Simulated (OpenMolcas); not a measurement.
# SiH3I (SMILES [SiH3]I): r2SCANh/def2-SVP (core potential)

What is the vertical singlet–triplet gap of SiH3I at r2SCANh/def2-SVP (core potential)? 

The results are computed with OpenMolcas 26.06.

## 1. The molecule

SiH3I has 5 atoms, charge 0, and is taken as a singlet. SMILES: `[SiH3]I`. Geometry: relaxed at PBE0-D4/def2-TZVP.

Bond lengths: Si1–I2 2.439 Å, Si1–H3 1.481 Å, Si1–H4 1.481 Å, Si1–H5 1.481 Å. Angles: I2–Si1–H3 108.5°, I2–Si1–H4 108.5°, I2–Si1–H5 108.4°, H3–Si1–H4 110.5°, H3–Si1–H5 110.5°, H4–Si1–H5 110.5°.

## 2. Energy and forces at r2SCANh/def2-SVP (core potential)

File job.inp:

```
* H3ISi Kohn-Sham DFT

&GATEWAY
  BASLIB=$CurrDir
  COORD
  5
  angstrom
  Si      -0.165600       0.069300      -0.077300
  I        1.907700      -0.923300       0.737800
  H       -1.144400       0.089000       1.033900
  H       -0.671300      -0.755700      -1.198400
  H        0.123500       1.447000      -0.537300
  BASIS=def2-SVP
  GROUP=NoSym

&SEWARD

&SCF
  KSDFT=HYB_MGGA_XC_R2SCANH
  PRORBITALS=0

&ALASKA
```

The basis set def2-SVP is read from a file made from the Basis Set Exchange's data (not shown).

Run with:

```bash
$ export MOLCAS_MEM=1860
$ pymolcas job.inp > job.log
```

Standard output, shortened:

```text
--- Start Module: gateway ---
[...]
--- Stop Module: gateway /rc=_RC_ALL_IS_WELL_ ---
[...]
      Basis functions           59
[...]
--- Start Module: scf ---
[...]
       Convergence after  11 Iterations
[...]
::    Total KS-DFT energy                            -589.0034556147
[...]
      Total spin, S                                     0.0000000000
[...]
      Total electronic charge=   42.000000
      Total            charge=   -0.000000
[...]
      Dipole Moment (debye):
      Origin of the operator (angstrom)=    1.4930   -0.7248    0.5748
                   X= -1.1170E+00               Y=  5.3431E-01               Z= -4.3898E-01           Total=  1.3137E+00
      Quadrupole Moment (debye*angstrom):
[...]
--- Stop Module: scf /rc=_RC_ALL_IS_WELL_ ---
[...]
--- Start Module: alaska ---
[...]
 *              Molecular gradients               *
 **************************************************
  Irreducible representation: a
 ------------------------------------------------------------------------------------------
                              X                       Y                       Z
 ------------------------------------------------------------------------------------------
  SI1               3.89646485103867E-05    1.22840001814950E-06    6.28484037434873E-06
  I2               -2.26828512773736E-03    9.90654787344170E-04   -8.19757209385763E-04
  H3                1.42780968034506E-03   -1.72723802519481E-04   -1.26713377853305E-03
  H4                8.26545916523536E-04    8.70407634053105E-04    1.45121124709968E-03
  H5               -2.50351176134256E-05   -1.68956701888234E-03    6.29394900454550E-04
 ------------------------------------------------------------------------------------------
--- Stop Module: alaska /rc=_RC_ALL_IS_WELL_ ---
[...]
```

It took 5.4 s on 1 thread of Arm Neoverse V2, shared host; peak memory 0.39 GiB.

## 3. The triplet

File job.inp:

```
&gateway
baslib = $CurrDir
coord
5
angstrom
Si      -0.165600       0.069300      -0.077300
I        1.907700      -0.923300       0.737800
H       -1.144400       0.089000       1.033900
H       -0.671300      -0.755700      -1.198400
H        0.123500       1.447000      -0.537300
basis = def2-SVP
group = NoSym
&seward
&scf
uhf
spin = 3
ksdft = HYB_MGGA_XC_R2SCANH
prorbitals = 0
&alaska
```

The basis set def2-SVP is read from a file made from the Basis Set Exchange's data (not shown).

Run with:

```bash
$ export MOLCAS_MEM=1860
$ pymolcas job.inp > job.log
```

Standard output, shortened:

```text
--- Start Module: gateway ---
[...]
--- Stop Module: gateway /rc=_RC_ALL_IS_WELL_ ---
[...]
      Basis functions           59
[...]
--- Start Module: scf ---
[...]
       Convergence after  20 Iterations
[...]
::    Total KS-DFT energy                            -588.8062474075
[...]
      Total spin, S                                     1.0020537826
[...]
      Total electronic charge=   42.000000
      Total            charge=   -0.000000
[...]
      Dipole Moment (debye):
      Origin of the operator (angstrom)=    1.4930   -0.7248    0.5748
                   X=  1.6422E+00               Y= -6.2152E-01               Z=  5.6613E-01           Total=  1.8449E+00
      Quadrupole Moment (debye*angstrom):
[...]
--- Stop Module: scf /rc=_RC_ALL_IS_WELL_ ---
[...]
--- Start Module: alaska ---
[...]
 *              Molecular gradients               *
 **************************************************
  Irreducible representation: a
 ------------------------------------------------------------------------------------------
                              X                       Y                       Z
 ------------------------------------------------------------------------------------------
  SI1               7.65888438438100E-02   -2.75974692901335E-02    2.57266752348460E-02
  I2               -1.21331172289038E-01    5.61478492263818E-02   -4.67355622769414E-02
  H3                3.41279083214534E-02   -3.90259194453278E-03   -3.43718347977293E-02
  H4                1.87101851076090E-02    2.38958525986734E-02    3.86018703321644E-02
  H5               -8.09576498384590E-03   -4.85436405903812E-02    1.67788515076595E-02
 ------------------------------------------------------------------------------------------
--- Stop Module: alaska /rc=_RC_ALL_IS_WELL_ ---
[...]
```

Run time: 10 s. Hardware: 1 thread of Arm Neoverse V2, shared host; peak memory 0.39 GiB.

## 4. Results

Level: r2SCANh/def2-SVP (core potential).

| quantity | value |
| --- | --- |
| singlet: total energy | -589.00346 Eh |
| singlet: dipole moment | 1.31 D |
| singlet: HOMO energy | -7.26 eV |
| singlet: LUMO energy | -0.95 eV |
| singlet: HOMO–LUMO gap | 6.31 eV |
| singlet: largest force on an atom | 0.134 eV/Å |
| triplet: total energy | -588.80625 Eh |
| triplet: dipole moment | 1.84 D |
| triplet: HOMO energy (highest over α and β) | -2.31 eV |
| triplet: ⟨S²⟩ | 2.006 |
| vertical energy of the triplet above the singlet | 5.366 eV |

In words: This program's gradients are faulty for this kind of reference, so any forces in the log (triplet) can't be trusted; the energy can. At this shape the triplet lies 5.37 eV (518 kJ/mol) above the singlet.
